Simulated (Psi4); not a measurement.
# MP3/def2-TZVP (core potential) run of SnH4S (Sn(SH)H3)

What is the vertical ionisation energy of SnH4S (Sn(SH)H3) at MP3/def2-TZVP (core potential)? 

The results are computed with Psi4 1.11.

2 further runs of the same task are left out: 2 set aside as unsound or not needed.

## 1. The structure to begin with

The species is SnH4S (6 atoms), meant as a singlet with charge 0. As SMILES, `[H][Sn]([H])([H])[SH]`. Geometry: a GFN2-xTB relaxation, a rough one for these elements and not checked as a minimum.

Bond lengths: Sn1–S2 2.389 Å, S2–H3 1.324 Å, Sn1–H4 1.663 Å, Sn1–H5 1.673 Å, Sn1–H6 1.676 Å. Angles: Sn1–S2–H3 95.6°, S2–Sn1–H4 106.7°, S2–Sn1–H5 110.6°, S2–Sn1–H6 110.3°, H4–Sn1–H5 110.1°, H4–Sn1–H6 110.0°, H5–Sn1–H6 109.1°.

## 2. A single-point energy at MP3/def2-TZVP (core potential)

job.py

```python
import psi4

psi4.set_memory(1600000000)
psi4.set_num_threads(1)
psi4.core.set_output_file('output.dat', False)

geom = psi4.geometry("""
0 1
Sn     0.200320    -0.012540    -0.547580
S      0.253630     0.008640     1.840730
H     -1.059420     0.065470     1.998090
H      1.781600    -0.013620    -1.062170
H     -0.593590     1.340570    -1.129870
H     -0.582540    -1.388520    -1.099190
symmetry c1
""")

options = {'basis': 'def2-TZVP', 'puream': True, 'e_convergence': 1e-09, 'd_convergence': 1e-08, 'scf_type': 'pk', 'num_frozen_docc': 9, 'mp_type': 'conv'}
psi4.set_options(options)

e, wfn = psi4.energy("mp3", molecule=geom, return_wfn=True)
print('E =', round(e, 9))
```

On the command line:

```bash
$ python job.py
```

output.dat:

```text
[...]
    !!!  WARNING: ECP capability is in beta. Please check occupations closely.  !!!
[...]
  Running in c1 symmetry.
[...]
  Nuclear repulsion =  117.999332221613912
[...]
  Multiplicity = 1
[...]
  Nalpha       = 21
  Nbeta        = 21
[...]
    Number of basis functions: 111
[...]
 WARNING: Atomic UHF is not converging! Try casting from a smaller basis or call Rob at CCMST.
   -------------------------
[...]
   @RHF iter   1:  -613.15120178414429   -1.59433e+00   3.83539e-03 ADIIS/DIIS
[...]
   @RHF iter  11:  -613.22568086118554   -2.04636e-11   6.28035e-09 DIIS
[...]
    Orbital Energies [Eh]
    ---------------------
    Doubly Occupied:
       1A    -91.943366     2A     -8.949678     3A     -6.630952
       4A     -6.630237     5A     -6.629376     6A     -5.875680
       7A     -4.066347     8A     -4.064515     9A     -4.064132
      10A     -1.336827    11A     -1.335272    12A     -1.335136
      13A     -1.328122    14A     -1.327880    15A     -0.952551
      16A     -0.680348    17A     -0.542966    18A     -0.468574
      19A     -0.460920    20A     -0.422307    21A     -0.371673
[...]
  @RHF Final Energy:  -613.22568086118554
   => Energetics <=
    Nuclear Repulsion Energy =            117.9993322216139120
    One-Electron Energy =               -1163.6163067520060395
    Two-Electron Energy =                 432.3912936692066751
    Total Energy =                       -613.2256808611854240
[...]
 Multipole Moments:
 ------------------------------------------------------------------------------------
     Multipole            Electronic (a.u.)      Nuclear  (a.u.)        Total (a.u.)
 ------------------------------------------------------------------------------------
 L = 1.  Multiply by 2.5417464519 to convert [e a0] to [Debye]
 Dipole X            :          0.6689336           -0.9838594           -0.3149258
 Dipole Y            :         -0.3560926            0.3700794            0.0139868
 Dipole Z            :        -35.0979602           34.5741489           -0.5238113
 Magnitude           :                                                    0.6113527
[...]
	SCS-MP2 Total Energy (a.u.)        :  -613.70320715883361
	SOS-MP2 Total Energy (a.u.)        :  -613.69166287259361
[...]
	SOS-PI-MP2 Total Energy (a.u.)     :  -613.72750764270199
[...]
	MP2 Total Energy (a.u.)            :  -613.72629573131383
[...]
	SCS-MP3 Total Energy (a.u.)        :  -613.70877418022110
[...]
	MP3 Total Energy (a.u.)            :  -613.74856381686379
[...]
```

Standard output:

```text
E = -613.748563817
```

It took 10 s on 1 thread of AMD EPYC 9R45 (Zen 5), shared host; peak memory 1.2 GiB.

## 3. The doublet cation at the same level

h4ssn.json

```json
{
 "schema_name": "qcschema_input",
 "schema_version": 1,
 "molecule": {
  "schema_name": "qcschema_molecule",
  "schema_version": 2,
  "symbols": ["Sn", "S", "H", "H", "H", "H"],
  "geometry": [0.37854994, -0.02369717, -1.03477623, 0.47929124, 0.01632723, 3.47847557, -2.00201365, 0.12372037, 3.77584287, 3.36673606, -0.02573807, -2.0072104, -1.12172253, 2.53331015, -2.13514486, -1.10084106, -2.62392252, -2.07716806],
  "molecular_charge": 1,
  "molecular_multiplicity": 2,
  "fix_symmetry": "c1"
 },
 "driver": "energy",
 "model": {
  "method": "mp3",
  "basis": "def2-TZVP"
 },
 "keywords": {
  "reference": "uhf",
  "puream": true,
  "e_convergence": 1e-09,
  "d_convergence": 1e-08,
  "scf_type": "pk",
  "num_frozen_docc": 9,
  "maxiter": 200,
  "mp_type": "conv"
 }
}
```

On the command line:

```bash
$ psi4 --qcschema h4ssn.json -n 1 --memory 1600MB
```

stdout:

```text
[...]
    !!!  WARNING: ECP capability is in beta. Please check occupations closely.  !!!
[...]
  Running in c1 symmetry.
[...]
  Nuclear repulsion =  117.999332275862997
[...]
  Multiplicity = 2
[...]
  Nalpha       = 21
  Nbeta        = 20
[...]
    Number of basis functions: 111
[...]
 WARNING: Atomic UHF is not converging! Try casting from a smaller basis or call Rob at CCMST.
   -------------------------
[...]
   @UHF iter   1:  -612.83138728195945   -1.28965e+00   3.44867e-03 DIIS/ADIIS
[...]
   @UHF iter  18:  -612.91147626812881   -1.11413e-11   7.10414e-09 DIIS
[...]
   @S^2 Observed:                7.656928170E-01
[...]
    Orbital Energies [Eh]
    ---------------------
    Alpha Occupied:
       1A    -92.283939     2A     -9.288180     3A     -6.984339
       4A     -6.965321     5A     -6.964327     6A     -6.078183
       7A     -4.271442     8A     -4.265234     9A     -4.264925
      10A     -1.544214    11A     -1.537398    12A     -1.536580
      13A     -1.528485    14A     -1.528397    15A     -1.291872
      16A     -0.893985    17A     -0.828298    18A     -0.761013
      19A     -0.703849    20A     -0.642831    21A     -0.641054
    Alpha Virtual:
      22A     -0.113820    23A     -0.083114    24A     -0.049495
      25A     -0.046556    26A     -0.020415    27A      0.013916
[...]
  @UHF Final Energy:  -612.91147626812881
   => Energetics <=
    Nuclear Repulsion Energy =            117.9993322758629972
    One-Electron Energy =               -1153.1911665277762040
    Two-Electron Energy =                 422.2803579837843131
    Total Energy =                       -612.9114762681288084
  UHF NO Occupations:
  HONO-2 :   19  A 1.9992875
  HONO-1 :   20  A 1.9938074
[...]
 Multipole Moments:
 ------------------------------------------------------------------------------------
     Multipole            Electronic (a.u.)      Nuclear  (a.u.)        Total (a.u.)
 ------------------------------------------------------------------------------------
 L = 1.  Multiply by 2.5417464519 to convert [e a0] to [Debye]
 Dipole X            :          0.5429746           -0.9838594           -0.4408848
 Dipole Y            :         -0.3346220            0.3700794            0.0354574
 Dipole Z            :        -32.9544232           34.5741489            1.6197257
 Magnitude           :                                                    1.6790318
[...]
	SCS-MP2 Total Energy (a.u.)        :  -613.35168790478235
	SOS-MP2 Total Energy (a.u.)        :  -613.34110003862008
[...]
	SOS-PI-MP2 Total Energy (a.u.)     :  -613.37414802096555
[...]
	MP2 Total Energy (a.u.)            :  -613.37286363710689
[...]
	SCS-MP3 Total Energy (a.u.)        :  -613.35780835688820
[...]
	MP3 Total Energy (a.u.)            :  -613.39734544553050
[...]
```

The result, in JSON:

```text
{
 "driver": "energy",
 "model": {
  "method": "mp3",
  "basis": "def2-TZVP"
 },
 "success": true,
 "return_result": -613.3973454455305,
 "properties": {
  "calcinfo_nbasis": 111,
  "calcinfo_nmo": 111,
  "calcinfo_nalpha": 21,
  "calcinfo_nbeta": 20,
  "calcinfo_natom": 6,
  "nuclear_repulsion_energy": 117.999332275863,
  "return_energy": -613.3973454455305,
  "scf_one_electron_energy": -1153.1911665277762,
  "scf_two_electron_energy": 422.2803579837843,
  "scf_dipole_moment": [-0.4408847741620472, 0.03545742320151102, 1.6197256942124554],
  "scf_total_energy": -612.9114762681288,
  "scf_iterations": 18,
  "mp2_same_spin_correlation_energy": -0.13090754552328882,
  "mp2_opposite_spin_correlation_energy": -0.3304798234548429,
  "mp2_singles_energy": 0.0,
  "mp2_doubles_energy": -0.4613873689781317,
  "mp2_correlation_energy": -0.4613873689780803,
  "mp2_total_energy": -613.3728636371069
 }
}
```

Run time: 23 s. Hardware: 1 thread of AMD EPYC 9R45 (Zen 5), shared host; peak memory 1.2 GiB.

## 4. Results

At MP3/def2-TZVP (core potential), 9 core orbitals frozen:

| quantity | value |
| --- | --- |
| singlet SnH4S: total energy | -613.74856 Eh |
| singlet SnH4S: HOMO energy (Hartree–Fock orbitals) | -10.11 eV |
| singlet SnH4S: LUMO energy (Hartree–Fock orbitals) | 2.13 eV |
| singlet SnH4S: HOMO–LUMO gap (Hartree–Fock orbitals) | 12.24 eV |
| singlet SnH4S: correlation energy (9 core orbitals frozen) | -522.9 mEh |
| doublet cation: total energy | -613.39735 Eh |
| doublet cation: HOMO energy (Hartree–Fock orbitals) (highest over α and β) | -17.43 eV |
| doublet cation: LUMO energy (Hartree–Fock orbitals) (lowest over α and β) | -7.15 eV |
| doublet cation: correlation energy (9 core orbitals frozen) | -485.9 mEh |
| doublet cation: ⟨S²⟩ of the reference determinant | 0.766 |
| vertical ionisation energy (to the doublet cation) | 9.557 eV |

**Reading.** Removing an electron at fixed nuclei costs 9.56 eV (922 kJ/mol).
